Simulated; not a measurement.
# Y3I: which structure is lowest, part 2 of 3

Which of 2 starting structures gives the lowest energy for Y3I? Each is relaxed alike.

DFT PBE, scalar-relativistic, plane waves, PAW. Earlier steps stand in the parts before.

### Step 7. Random kick, then relaxation (candidate A)

Atoms are moved at random (σ = 0.1 Å a coordinate) and the cell is strained at random by about 1.5 %.

The input, input.yaml:

```yaml
crystal:
  lattice:
    - [6.2233791838, -0.0760401353, -0.0604616236]
    - [-0.0760401353, 6.3242446371, 0.0248728915]
    - [-0.0604616236, 0.0248728915, 6.2913455831]
  atoms:
    - { symbol: "Y", position: [-0.0124745558, 0.4919249074, 0.246601524] }
    - { symbol: "Y", position: [0.9949567121, 0.5032867424, 0.7553133537] }
    - { symbol: "Y", position: [0.2578631602, -0.0059026317, 0.5111055755] }
    - { symbol: "Y", position: [0.7706948347, -0.0036864563, 0.4815496031] }
    - { symbol: "Y", position: [0.5032905144, 0.7461859866, -0.0111839762] }
    - { symbol: "Y", position: [0.4991364899, 0.2600904606, -0.0136301325] }
    - { symbol: I, position: [0.0035640979, 0.0101813058, 1.0143425386] }
    - { symbol: I, position: [0.4829687467, 0.4979196853, 0.5159015139] }
basis:
  ecutwfc: 420
kpoints:
  mp_grid: { grid: [4, 4, 4] }
hamiltonian:
  xc: pbe
scf:
  occupations: { method: gaussian, width: 0.1 }
output:
  forces: true
  stress: true
  eigenvalues: true
relax:
  adjacent_minimum: "off"
  f_tol: 0.015
  max_steps: 120
  cell: { stress_tol: 0.15 }
```

Launch:

```bash
> dft run input.yaml --threads 1 --pin off --max-ram 2560MiB --backend cpu --events-out ev --progress --plain --runs-dir out
```

The program printed:

```text
Warning: RAYON_NUM_THREADS=1 ignored (pool sized by the plan → 1); use --threads N
[... 9 set-up lines as earlier in the session ...]
Crystal: 8 atoms, lattice volume = 247.553 Å³
Basis set: ecut = 420 eV, 4849 PW (Γ), exchange–correlation on 90×90×90 points (8 copies of the dense FFT grid, shifted against one another)
Bands: 60, of which v1, the nominal top of the filled ones, is band 50 counted from 1 (49 counted from 0)
Symmetry: 1 space group operations
Space group: P1 (ITA 1), of the structure as read, at distance tolerance 6.3e-5 Å
k-points: 36 of 64 (time reversal used)
[... 8 set-up lines as earlier in the session ...]
SCF iter   1: F=—  HF=-38118.327911 eV  |F-HF|=—  |Δ(HF+E_count)|=         —  Δρ=4.84e-3  dr2=1.26e-1  ethr=1.77e-3  ⟨swp⟩=9.6  Hψ=10072  notcnv=0
preconditioner: auto → Kerker (q_TF=auto, 2.346 Å⁻¹)  [metal: Δε(μ)=0.009 eV  Ē_g=3.783 eV  σ=0.100 eV  W_gap=0.05  n_scr=56 (ndim 8)  ℏωp=12.5 eV  f_vac=0.000  D(μ)=15.23/eV (n_scr^D=164)]
SCF iter   2: F=—  HF=-38118.306316 eV  |F-HF|=—  |Δ(HF+E_count)|=   2.16e-2  Δρ=2.76e-3  dr2=4.34e-2  ethr=1.26e-4  ⟨swp⟩=1.9  Hψ=2711  notcnv=0  defer=15
SCF iter   3: F=—  HF=-38118.297745 eV  |F-HF|=—  |Δ(HF+E_count)|=   8.57e-3  Δρ=6.22e-4  dr2=9.74e-4  ethr=4.34e-5  ⟨swp⟩=2.0  Hψ=2599  notcnv=0  defer=15
SCF iter   4: F=—  HF=-38118.297912 eV  |F-HF|=—  |Δ(HF+E_count)|=   1.67e-4  Δρ=2.75e-4  dr2=2.05e-4  ethr=9.74e-7  ⟨swp⟩=2.5  Hψ=3677  notcnv=0  defer=15
SCF iter   5: F=—  HF=-38118.297956 eV  |F-HF|=—  |Δ(HF+E_count)|=   4.38e-5  Δρ=7.97e-5  dr2=4.92e-5  ethr=2.05e-7  ⟨swp⟩=2.5  Hψ=3082  notcnv=0  defer=15
SCF iter   6: F=—  HF=-38118.297829 eV  |F-HF|=—  |Δ(HF+E_count)|=   1.27e-4  Δρ=2.66e-5  dr2=2.97e-6  ethr=4.92e-8  ⟨swp⟩=2.0  Hψ=2365  notcnv=0  defer=23
SCF iter   7: F=—  HF=-38118.297829 eV  |F-HF|=—  |Δ(HF+E_count)|=   1.17e-7  Δρ=8.55e-6  dr2=2.96e-7  ethr=2.97e-9  ⟨swp⟩=2.0  Hψ=2906  notcnv=0  defer=23
SCF iter   8: F=-38118.297829 eV  HF=-38118.297829 eV  |F-HF|=1.81e-8  |Δ(HF+E_count)|=   2.47e-8  Δρ=2.16e-6  dr2=2.98e-8  ethr=1.00e-10  ⟨swp⟩=13.6  Hψ=9813  notcnv=0
SCF 1 converged in 8 iterations: F = -38118.297829 eV  dr2 = 2.98e-8
relax step   1: F+E_penalty+E_count = -38118.29782938 eV  Δ(F+E_penalty+E_count) = +0.000e0 eV  max|allowed force component| = 5.522e-1 eV/Å  Δτ_max = 0.0000 Å  P = +0.222 GPa  Ω = 247.553 Å³  (8 SCF iters, dr2 threshold 1.00e-7 eV, accepted)
Crystal: 8 atoms, lattice volume = 247.259 Å³
Basis set: ecut = 420 eV, 4835 PW (Γ), exchange–correlation on 90×90×90 points (8 copies of the dense FFT grid, shifted against one another)
[... 2 set-up lines as earlier in the session ...]
iter 1 solved again at ethr=1.27e-3 eV; its pass at ethr=3.10e-3 eV (dr2=1.27e0 eV) is discarded
SCF iter   1: F=—  HF=-38118.576093 eV  |F-HF|=—  |Δ(HF+E_count)|=         —  Δρ=9.36e-3  dr2=1.30e0  ethr=1.27e-3  ⟨swp⟩=1.0  Hψ=11703  notcnv=0
preconditioner: auto → Kerker (q_TF=auto, 2.346 Å⁻¹)  [metal: Δε(μ)=0.007 eV  Ē_g=3.745 eV  σ=0.100 eV  W_gap=0.04  n_scr=56 (ndim 8)  ℏωp=12.5 eV  f_vac=0.000  D(μ)=14.17/eV (n_scr^D=146)]
SCF iter   2: F=—  HF=-38118.433290 eV  |F-HF|=—  |Δ(HF+E_count)|=   1.43e-1  Δρ=4.90e-3  dr2=3.26e-1  ethr=1.27e-3  ⟨swp⟩=1.9  Hψ=2364  notcnv=0
SCF iter   3: F=—  HF=-38118.374987 eV  |F-HF|=—  |Δ(HF+E_count)|=   5.83e-2  Δρ=1.29e-3  dr2=2.15e-2  ethr=3.26e-4  ⟨swp⟩=2.3  Hψ=2829  notcnv=0
SCF iter   4: F=—  HF=-38118.371785 eV  |F-HF|=—  |Δ(HF+E_count)|=   3.20e-3  Δρ=4.83e-4  dr2=1.56e-3  ethr=2.15e-5  ⟨swp⟩=2.0  Hψ=2726  notcnv=0
SCF iter   5: F=—  HF=-38118.371598 eV  |F-HF|=—  |Δ(HF+E_count)|=   1.87e-4  Δρ=1.84e-4  dr2=1.32e-4  ethr=1.56e-6  ⟨swp⟩=2.0  Hψ=2506  notcnv=0
SCF iter   6: F=—  HF=-38118.371486 eV  |F-HF|=—  |Δ(HF+E_count)|=   1.12e-4  Δρ=4.69e-5  dr2=1.12e-5  ethr=1.32e-7  ⟨swp⟩=2.2  Hψ=2994  notcnv=0  defer=2
SCF iter   7: F=—  HF=-38118.371486 eV  |F-HF|=—  |Δ(HF+E_count)|=   1.80e-7  Δρ=1.41e-5  dr2=1.23e-6  ethr=1.12e-8  ⟨swp⟩=2.3  Hψ=3326  notcnv=0  defer=2
SCF iter   8: F=-38118.371486 eV  HF=-38118.371486 eV  |F-HF|=3.57e-8  |Δ(HF+E_count)|=   5.04e-8  Δρ=4.55e-6  dr2=7.35e-8  ethr=8.00e-10  ⟨swp⟩=10.4  Hψ=9812  notcnv=0
SCF 2 converged in 8 iterations: F = -38118.371486 eV  dr2 = 7.35e-8
relax step   2: F+E_penalty+E_count = -38118.37148599 eV  Δ(F+E_penalty+E_count) = -7.366e-2 eV  max|allowed force component| = 3.218e-1 eV/Å  Δτ_max = 0.1320 Å  P = +0.127 GPa  Ω = 247.259 Å³  energy of the carried Pulay correction = +1.519e-5 eV  (8 SCF iters, dr2 threshold 8.00e-7 eV, accepted)
Crystal: 8 atoms, lattice volume = 249.298 Å³
Basis set: ecut = 420 eV, 4883 PW (Γ), exchange–correlation on 90×90×90 points (8 copies of the dense FFT grid, shifted against one another)
iter 1 solved again at ethr=2.81e-4 eV; its pass at ethr=3.10e-3 eV (dr2=2.81e-1 eV) is discarded
SCF iter   1: F=—  HF=-38118.459637 eV  |F-HF|=—  |Δ(HF+E_count)|=         —  Δρ=6.77e-3  dr2=2.87e-1  ethr=2.81e-4  ⟨swp⟩=2.0  Hψ=11084  notcnv=0
preconditioner: auto → Kerker (q_TF=auto, 2.343 Å⁻¹)  [metal: Δε(μ)=0.009 eV  Ē_g=3.744 eV  σ=0.100 eV  W_gap=0.05  n_scr=56 (ndim 8)  ℏωp=12.4 eV  f_vac=0.000  D(μ)=15.32/eV (n_scr^D=168)]
SCF iter   2: F=—  HF=-38118.412237 eV  |F-HF|=—  |Δ(HF+E_count)|=   4.74e-2  Δρ=3.25e-3  dr2=6.56e-2  ethr=2.81e-4  ⟨swp⟩=1.6  Hψ=2330  notcnv=0
SCF iter   3: F=—  HF=-38118.397702 eV  |F-HF|=—  |Δ(HF+E_count)|=   1.45e-2  Δρ=7.69e-4  dr2=4.28e-3  ethr=6.56e-5  ⟨swp⟩=2.1  Hψ=3856  notcnv=0
SCF iter   4: F=—  HF=-38118.397026 eV  |F-HF|=—  |Δ(HF+E_count)|=   6.76e-4  Δρ=2.49e-4  dr2=4.20e-4  ethr=4.28e-6  ⟨swp⟩=2.0  Hψ=2708  notcnv=0
SCF iter   5: F=—  HF=-38118.396845 eV  |F-HF|=—  |Δ(HF+E_count)|=   1.81e-4  Δρ=9.73e-5  dr2=5.46e-5  ethr=4.20e-7  ⟨swp⟩=2.0  Hψ=2475  notcnv=0
SCF iter   6: F=—  HF=-38118.396841 eV  |F-HF|=—  |Δ(HF+E_count)|=   3.80e-6  Δρ=3.74e-5  dr2=3.89e-6  ethr=5.46e-8  ⟨swp⟩=2.0  Hψ=2751  notcnv=0
SCF iter   7: F=-38118.396841 eV  HF=-38118.396841 eV  |F-HF|=2.63e-7  |Δ(HF+E_count)|=   6.19e-8  Δρ=8.05e-6  dr2=4.22e-7  ethr=8.00e-10  ⟨swp⟩=10.6  Hψ=10527  notcnv=0
SCF 3 converged in 7 iterations: F = -38118.396841 eV  dr2 = 4.22e-7
relax step   3: F+E_penalty+E_count = -38118.39684111 eV  Δ(F+E_penalty+E_count) = -2.536e-2 eV  max|allowed force component| = 1.971e-2 eV/Å  Δτ_max = 0.0904 Å  P = -0.244 GPa  Ω = 249.298 Å³  energy of the carried Pulay correction = -8.990e-5 eV  (7 SCF iters, dr2 threshold 8.00e-7 eV, accepted)
[... 11 lines left out ...]
relax step   4: F+E_penalty+E_count = -38118.39920402 eV  Δ(F+E_penalty+E_count) = -2.363e-3 eV  max|allowed force component| = 1.532e-2 eV/Å  Δτ_max = 0.0117 Å  P = -0.012 GPa  Ω = 247.667 Å³  energy of the carried Pulay correction = -5.921e-6 eV  (6 SCF iters, dr2 threshold 3.28e-7 eV, accepted)
[... 13 lines left out ...]
relax step   5: F+E_penalty+E_count = -38118.40036486 eV  Δ(F+E_penalty+E_count) = -1.161e-3 eV  max|allowed force component| = 1.319e-2 eV/Å  Δτ_max = 0.0322 Å  P = -0.073 GPa  Ω = 248.357 Å³  energy of the carried Pulay correction = -4.149e-5 eV  (8 SCF iters, dr2 threshold 1.47e-8 eV, accepted)
[... 11 lines left out ...]
relax step   6: F+E_penalty+E_count = -38118.40121416 eV  Δ(F+E_penalty+E_count) = -8.493e-4 eV  max|allowed force component| = 1.570e-2 eV/Å  Δτ_max = 0.0169 Å  P = +0.001 GPa  Ω = 247.860 Å³  energy of the carried Pulay correction = -1.589e-5 eV  (7 SCF iters, dr2 threshold 6.10e-8 eV, accepted)
[... 13 lines left out ...]
relax step   7: F+E_penalty+E_count = -38118.40443131 eV  Δ(F+E_penalty+E_count) = -3.217e-3 eV  max|allowed force component| = 1.088e-2 eV/Å  Δτ_max = 0.0553 Å  P = -0.012 GPa  Ω = 248.006 Å³  energy of the carried Pulay correction = -2.343e-5 eV  (8 SCF iters, dr2 threshold 1.54e-8 eV, accepted)
[... 13 lines left out ...]
relax step   8: F+E_penalty+E_count = -38118.40347811 eV  Δ(F+E_penalty+E_count) = +9.532e-4 eV  max|allowed force component| = 1.839e-2 eV/Å  Δτ_max = 0.0277 Å  P = +0.026 GPa  Ω = 247.438 Å³  energy of the carried Pulay correction = +5.921e-6 eV  (8 SCF iters, rejected (line search))
[... 13 lines left out ...]
relax step   9: F+E_penalty+E_count = -38118.40468265 eV  Δ(F+E_penalty+E_count) = -2.513e-4 eV  max|allowed force component| = 5.804e-3 eV/Å  Δτ_max = 0.0110 Å  P = +0.006 GPa  Ω = 247.778 Å³  energy of the carried Pulay correction = -1.166e-5 eV  (8 SCF iters, accepted)
[... 1 set-up line as earlier in the session ...]
iter 1 solved again at ethr=7.06e-7 eV; its pass at ethr=3.10e-3 eV (dr2=7.06e-4 eV) is discarded
SCF iter   1: F=—  HF=-38118.403500 eV  |F-HF|=—  |Δ(HF+E_count)|=         —  Δρ=2.91e-4  dr2=4.52e-6  ethr=7.06e-7  ⟨swp⟩=4.0  Hψ=15162  notcnv=0
preconditioner: auto → Kerker (q_TF=auto, 2.345 Å⁻¹)  [metal: Δε(μ)=0.008 eV  Ē_g=3.740 eV  σ=0.100 eV  W_gap=0.04  n_scr=56 (ndim 8)  ℏωp=12.5 eV  f_vac=0.000  D(μ)=14.09/eV (n_scr^D=146)]
SCF iter   2: F=—  HF=-38118.404332 eV  |F-HF|=—  |Δ(HF+E_count)|=   8.32e-4  Δρ=1.47e-4  dr2=1.15e-6  ethr=4.52e-9  ⟨swp⟩=2.7  Hψ=3534  notcnv=0
SCF iter   3: F=—  HF=-38118.404658 eV  |F-HF|=—  |Δ(HF+E_count)|=   3.26e-4  Δρ=1.90e-6  dr2=1.54e-9  ethr=1.15e-9  ⟨swp⟩=2.0  Hψ=2556  notcnv=0
SCF iter   4: F=-38118.404658 eV  HF=-38118.404658 eV  |F-HF|=1.46e-11  |Δ(HF+E_count)|=   4.98e-8  Δρ=2.99e-7  dr2=2.03e-10  ethr=1.00e-12  ⟨swp⟩=9.7  Hψ=9184  notcnv=0
SCF 10 converged in 4 iterations: F = -38118.404658 eV  dr2 = 2.03e-10
relax step  10: F+E_penalty+E_count = -38118.40465769 eV  Δ(F+E_penalty+E_count) = +2.496e-5 eV  max|allowed force component| = 5.805e-3 eV/Å  Δτ_max = 0.0000 Å  P = +0.005 GPa  Ω = 247.778 Å³  stress off target by 2.64e-2 GPa  SCF on the basis re-selected at this cell (its energy is not comparable with the rows above)  (4 SCF iters)
basis re-selected at this cell: Δ(F+E_penalty+E_count) = +2.496e-5 eV, ΔP = -0.000 GPa vs the last step (what re-selecting the basis moved, of the pressure what is left beyond the Pulay correction that the steps carried, after the strain that the cell walked since its last selection, with what the two solves' SCF thresholds leave and, on support functions, any second-order correction that the steps lacked; it is no measure of the basis error at this ecutwfc). This SCF's stress stands 2.64e-2 GPa from its target on what of the cell is left free (relax.cell.stress_tol is 1.50e-1 GPa) and its largest allowed force component is 5.81e-3 eV/Å (relax.f_tol is 1.50e-2 eV/Å): within both
SCF converged after 4 iterations
Free energy (F): -38118.404658 eV
Harris-Foulkes:  -38118.404658 eV  (|F-HF|=1.46e-11)
Internal energy: -38118.334219 eV  (E = F + TS)
E sigma→0 (E₀):  -38118.369438 eV
Entropy (-TS):   -0.070439 eV (-8.805 meV/atom)
Fermi energy:    10.753808 eV
--- Per-component energies (eV) ---
  E_band       = -1348.751057
  E_kinetic    = 2210.185343
  E_local      = -7183.663098  (includes V_loc(G=0)·N_el)
  E_nonlocal   = 119.697602
  E_hartree    = 3054.044715
  E_xc         = -1296.273720
  E_vxc        = -1452.187250  (∫ρ·V_xc dr)
  E_paw        = -26583.849965  (= ΣΔE_a)
  E_vpaw       = -1150.872754  (= ΣTr[D̂ρ^β])
  E_aug_tail   = -0.000004  (compensation charges beyond the density's cutoff)
  E_ewald      = -8438.475092
  E_smearing   = -0.070439  (= −TS)
  E_closure    = -0.000000  (closes the sum)
  Σ components = -38118.404658   (vs F -38118.404658, Δ=0.00e0)
--- Forces (eV/Å), atoms counted from 1 ---
  atom   1  Y     -0.00164271     0.00036571    -0.00580545
  atom   2  Y      0.00050795     0.00163596     0.00475276
  atom   3  Y      0.00038420     0.00146294     0.00113880
  atom   4  Y      0.00001050    -0.00363585     0.00036014
  atom   5  Y      0.00354304    -0.00043515    -0.00093239
  atom   6  Y     -0.00198839     0.00016760     0.00084978
  atom   7  I     -0.00158382    -0.00056131     0.00014929
  atom   8  I      0.00076840     0.00099960    -0.00051268
  max |Σ_I F_I| component: 8.29e-7 eV/Å
--- Stress (GPa, compression-positive) ---
        0.000464      -0.011261       0.001147
       -0.011261       0.016453       0.012131
        0.001147       0.012131      -0.000598
  P = ⅓ Tr σ = 0.0054 GPa (0.054 kbar)
--- Band table (eV; the first three rows and the last of 36) ---
  k-point 0: bands = ["-36.4910", "-36.4908", "-36.4904", "-36.4903", "-36.4844", "-36.4840", "-36.4839", "-36.4835", "-36.4800", "-36.4795", "-32.2346", "-32.2072", "-32.2056", "-32.1184", "-32.1156", "-32.1145", "-12.6812", "-12.6800", "-12.6071", "-12.3510", "-12.3500", "-12.3301", "-12.1704", "-12.1694", "-12.1586", "-12.1565", "-12.1361", "-12.1187", "-12.1083", "-12.1065", "-12.0712", "-11.7368", "-11.7335", "-11.7310", "-4.0782", "-3.9722", "5.3091", "5.3132", "5.3369", "5.5046", "5.5091", "5.6374", "7.5795", "8.9390", "8.9394", "9.7816", "9.8693", "9.8745", "10.5918", "10.6900", "10.7207", "10.7340", "10.9002", "11.5326", "11.5367", "12.2884", "12.9782", "12.9796", "13.1162", "13.1187"]
  k-point 1: bands = ["-36.4910", "-36.4908", "-36.4904", "-36.4903", "-36.4844", "-36.4840", "-36.4839", "-36.4835", "-36.4800", "-36.4795", "-32.2283", "-32.2098", "-32.1953", "-32.1299", "-32.1183", "-32.1146", "-12.6766", "-12.6522", "-12.5224", "-12.3466", "-12.3373", "-12.3085", "-12.1947", "-12.1782", "-12.1774", "-12.1462", "-12.1234", "-12.1153", "-12.1125", "-12.0992", "-12.0830", "-11.8753", "-11.7370", "-11.7317", "-4.0484", "-3.9747", "5.2040", "5.2426", "5.3634", "5.3732", "5.5316", "5.6008", "8.2743", "8.9317", "9.3494", "9.8639", "9.9296", "10.0799", "10.5244", "10.5400", "10.6980", "10.7501", "10.9369", "11.1452", "11.2085", "12.0128", "12.3684", "12.9054", "12.9321", "13.1424"]
  k-point 2: bands = ["-36.4910", "-36.4908", "-36.4904", "-36.4903", "-36.4844", "-36.4840", "-36.4839", "-36.4835", "-36.4800", "-36.4795", "-32.2191", "-32.2166", "-32.1645", "-32.1635", "-32.1183", "-32.1146", "-12.6660", "-12.6637", "-12.3405", "-12.3399", "-12.2446", "-12.2424", "-12.2290", "-12.2283", "-12.1735", "-12.1709", "-12.1330", "-12.1318", "-12.1115", "-12.1083", "-12.0934", "-12.0924", "-11.7372", "-11.7321", "-3.9982", "-3.9976", "5.0595", "5.0614", "5.4042", "5.4055", "5.5902", "5.5918", "9.1526", "9.1554", "9.8147", "9.8238", "9.9894", "9.9967", "10.3351", "10.3371", "10.6484", "10.6509", "10.8270", "10.8303", "11.4393", "11.4447", "12.5823", "12.5947", "13.0328", "13.0352"]
  k-point 35: bands = ["-36.4909", "-36.4908", "-36.4904", "-36.4903", "-36.4844", "-36.4840", "-36.4839", "-36.4835", "-36.4800", "-36.4795", "-32.1710", "-32.1686", "-32.1683", "-32.1669", "-32.1620", "-32.1613", "-12.3249", "-12.3249", "-12.2770", "-12.2767", "-12.2517", "-12.2508", "-12.2502", "-12.2496", "-12.1667", "-12.1661", "-12.1654", "-12.1649", "-12.1196", "-12.1194", "-12.1055", "-12.1042", "-12.1019", "-12.1005", "-3.9492", "-3.9488", "5.2825", "5.2832", "5.2914", "5.2925", "5.3606", "5.3615", "9.6429", "9.6556", "9.6616", "9.6750", "9.9246", "9.9254", "11.1832", "11.1870", "11.1906", "11.1940", "11.4901", "11.4931", "11.5054", "11.5065", "11.5387", "11.5399", "12.1034", "12.1037"]
--- Relaxed structure (9 steps of the walk, 8 accepted, 1 SCFs on fresh bases) ---
  F+E_penalty+E_count = -38118.40465769 eV   max|allowed force component| = 5.805e-3 eV/Å   (the final SCF, on the basis selected at the relaxed cell)
  cell:  # Å, volume = 247.7783 Å³
    - [6.2848702061516635, 0.07972139423274237, -0.07639361352438917]
    - [0.0812256744409409, 6.279242332982211, 0.0603464751325848]
    - [-0.07623327580489868, 0.05833213651026163, 6.281091877662739]
  atoms:
    - { symbol: Y, position: [-0.009422126617891682, 0.4913517589083125, 0.2502720816036488] }
    - { symbol: Y, position: [1.0094417794182384, 0.5084750831844024, 0.7500737114408617] }
    - { symbol: Y, position: [0.24993973754254292, 0.008831991485709158, 0.5090713035277667] }
    - { symbol: Y, position: [0.7499201289109464, -0.008839778895673004, 0.49068177184881995] }
    - { symbol: Y, position: [0.5091222239554168, 0.7501423425546988, -0.008598706633982831] }
    - { symbol: Y, position: [0.4908298675961877, 0.2500748949213759, 0.008445166880427332] }
    - { symbol: I, position: [0.0012924824084929228, 0.0007383843585485918, 0.9996803020442865] }
    - { symbol: I, position: [0.4988759068860663, 0.49922532358262545, 0.5003743693881719] }
```

Wall time 2.9 min (1 thread of AMD EPYC 9R45 (Zen 5), shared host); peak memory 0.72 GiB.

Step by step:

```
step  E - E(step 1) (eV/cell)  largest force component (eV/Å)  pressure (GPa)  volume (Å³)
   1                   0.0000                          0.5522            0.22       247.55
   2                  -0.0737                          0.3218            0.13       247.26
   3                  -0.0990                          0.0197           -0.24       249.30
   4                  -0.1014                          0.0153           -0.01       247.67
   5                  -0.1025                          0.0132           -0.07       248.36
   6                  -0.1034                          0.0157            0.00       247.86
   7                  -0.1066                          0.0109           -0.01       248.01
   8                  -0.1056                          0.0184            0.03       247.44
   9                  -0.1069                          0.0058            0.01       247.78
  10                  -0.1068                          0.0058            0.01       247.78
```

Step 1 is the start. Step 10 repeats the geometry before it on a plane-wave basis chosen anew for that cell, so its energy need not be comparable with the rows above. Step 8 was tried and not accepted.

|  | before | after | change |
| --- | --- | --- | --- |
| a (Å) | 6.224 | 6.286 | +1.0 % |
| b (Å) | 6.325 | 6.280 | -0.7 % |
| c (Å) | 6.292 | 6.282 | -0.2 % |
| α (°) | 89.54 | 88.93 | -0.7 % |
| β (°) | 91.11 | 91.38 | +0.3 % |
| γ (°) | 91.39 | 88.54 | -3.1 % |
| volume (Å³/atom) | 30.94 | 30.97 | +0.1 % |
| shortest distance (Å) | 3.035 | 3.143 | +3.6 % |
| space group (0.01 Å) | P1 | C2 | changed |

Change from the reference: -1.9 meV/atom, +0.2 % in volume, space group R-3c at a tolerance of 0.1 Å. 

### Step 8. Candidate B: Ni3Sn (D0_19) type (P6_3/mmc, No. 194)

The structure is hexagonal, space group P6_3/mmc (No. 194). The conventional cell has a = 7.100 Å, b = 7.100 Å, c = 5.699 Å, α = 90.00°, β = 90.00°, γ = 120.00°. Y (site symmetry mm2) is surrounded by 4 I at 3.51 to 3.55 Å and 8 Y at 3.51 to 3.56 Å. Around I (site symmetry -6m2) lie 12 Y at 3.51 to 3.55 Å.

```xyz
8
Lattice="7.1001 0.0000 0.0000 -3.5501 6.1489 0.0000 0.0000 0.0000 5.6990" Properties=species:S:1:pos:R:3 pbc="T T T"
Y     3.5501    4.0952    1.4247
Y    -1.7715    5.1220    4.2742
Y     1.7786    1.0269    1.4247
Y     0.0000    2.0537    4.2742
Y     5.3216    1.0269    1.4247
Y     1.7715    5.1220    4.2742
I     0.0000    4.0993    1.4247
I     3.5501    2.0496    4.2742
```

### Step 9. Quick check of gap, pressure and forces (candidate B)

The input, input.yaml:

```yaml
crystal:
  lattice:
    - [7.1001480109, 0.0, 0.0]
    - [-3.5500740055, 6.1489085481, 0.0]
    - [0.0, 0.0, 5.698964277]
  atoms:
    - { symbol: "Y", position: [0.833, 0.666, 0.25] }
    - { symbol: "Y", position: [0.167, 0.833, 0.75] }
    - { symbol: "Y", position: [0.334, 0.167, 0.25] }
    - { symbol: "Y", position: [0.167, 0.334, 0.75] }
    - { symbol: "Y", position: [0.833, 0.167, 0.25] }
    - { symbol: "Y", position: [0.666, 0.833, 0.75] }
    - { symbol: I, position: [0.3333333333, 0.6666666667, 0.25] }
    - { symbol: I, position: [0.6666666667, 0.3333333333, 0.75] }
basis:
  ecutwfc: 420
kpoints:
  mp_grid: { grid: [3, 3, 4] }
hamiltonian:
  xc: pbe
scf:
  occupations: { method: gaussian, width: 0.1 }
  lower_state_search: "off"
output:
  forces: true
  stress: true
  eigenvalues: true
```

Launch:

```bash
> dft run input.yaml --threads 1 --pin off --max-ram 2560MiB --backend cpu --events-out ev --progress --plain --runs-dir out
```

The program printed, cut to the lines that bear on the results:

```text
Warning: RAYON_NUM_THREADS=1 ignored (pool sized by the plan → 1); use --threads N
[...]
[... 4 set-up lines as earlier in the session ...]
[...]
Crystal: 8 atoms, lattice volume = 248.806 Å³
[...]
  atom   5  Y     -0.01535065     0.00886270     0.00000000
  atom   6  Y     -0.01535065    -0.00886270    -0.00000000
  atom   7  I     -0.00000000    -0.00000000     0.00000000
  atom   8  I      0.00000000     0.00000000    -0.00000000
[...]
--- Stress (GPa, compression-positive) ---
       -1.230850      -0.000000       0.000000
       -0.000000      -1.230850       0.000000
        0.000000       0.000000      -0.092791
  P = ⅓ Tr σ = -0.8515 GPa (-8.515 kbar)
--- Band table (eV; the first three rows and the last of 9) ---
[...]
```

Wall time 2.6 s (1 thread of AMD EPYC 9R45 (Zen 5), shared host); peak memory 0.55 GiB.

The probe gives pressure -0.9 GPa, largest force 0.02 eV/Å, gap on this mesh none (metal). The gap decides the next run's mesh: 6×6×8 points.

(Part 2 of 3 ends here.)
